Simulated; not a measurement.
# Ta2N: the cost of one run

Program: an electronic-structure code. Level of theory: DFT PBE+D3(BJ), scalar-relativistic, plane waves, PAW. These are calculated values, not measurements.

## 1. The starting structure

The structure is monoclinic, space group C2 (No. 5). The conventional cell has a = 3.071 Å, b = 5.319 Å, c = 22.214 Å, α = 90.00°, β = 90.00°, γ = 90.00°. Around Ta (site symmetry 1) lie 3 N at 2.13 Å. N (site symmetry 1) is surrounded by 6 Ta at 2.13 Å.

Structure file:

```cif
data_structure
_symmetry_space_group_name_H-M 'C2'
_symmetry_Int_Tables_number 5
_cell_length_a 3.0709
_cell_length_b 5.3189
_cell_length_c 22.2140
_cell_angle_alpha 90.000
_cell_angle_beta 90.000
_cell_angle_gamma 90.000
_cell_volume 362.83
loop_
_atom_site_label
_atom_site_type_symbol
_atom_site_symmetry_multiplicity
_atom_site_Wyckoff_symbol
_atom_site_fract_x
_atom_site_fract_y
_atom_site_fract_z
_atom_site_occupancy
Ta1 Ta 4 c 0.91667 0.41667 0.92122 1
Ta2 Ta 4 c 0.41667 0.25000 0.81512 1
N1 N 4 c 0.91667 0.08333 0.86817 1
```

This is the geometry of the first run shown, built on a cell relaxed beforehand with the same method.

## 2. What is varied

Atoms count from 1 in the order of the input.

The upper layer of a bilayer is slid along a line and lifted, both layers rigid.

The axes are (1) slide of the upper layer along the first surface vector, from Ta5 above Ta1: 6 values from 0.00 to 2.56 Å, periodic; (2) distance between the facing planes of atoms: 6 values from 3.50 to 5.30 Å.

Nothing else is relaxed. Energies count from the two layers apart. Points are written as (first, second).

## 3. The run at (0.51 Å, 3.50 Å)

A dipole layer in the vacuum cancels the field that periodic copies would set up if the slab's two faces differ.

input.yaml reads:

```yaml
crystal:
  lattice:
    - [3.0708588097, 0.0, 0.0]
    - [-1.5354294049, 2.6594417407, 0.0]
    - [0.0, 0.0, 22.2140388663]
  atoms:
    - { symbol: Ta, position: [0.3333333333, 0.6666666667, 0.308679546] }
    - { symbol: Ta, position: [0.6666666667, 0.3333333333, 0.2025745983] }
    - { symbol: "N", position: [0.0, 0.0, 0.2556270722] }
    - { symbol: Ta, position: [0.8333333333, 0.3333333333, 0.5723425147] }
    - { symbol: Ta, position: [0.5, 0.6666666667, 0.4662375669] }
    - { symbol: "N", position: [1.1666666667, 1.0, 0.5192900408] }
basis:
  ecutwfc: 420
kpoints:
  mp_grid: { grid: [12, 12, 1] }
hamiltonian:
  xc: pbe
  pseudopotentials: { kind: paw, paw: { folder: soft_1 } }
  dispersion: d3bj
scf:
  occupations: { method: gaussian, width: 0.1 }
output:
  forces: true
  eigenvalues: true
efield:
  axis: 3
  dipole_correction: true
  ramp_width: 0.04
```

Command:

```
$ dft run input.yaml --threads 1 --pin off --max-ram 3072MiB --backend cpu --events-out ev --progress --plain --runs-dir out
```

**Question.** How long does this run take on 1 thread of Arm Neoverse V2, shared host, and how much memory does it need?

About 44 s, with a peak of 0.59 GiB.
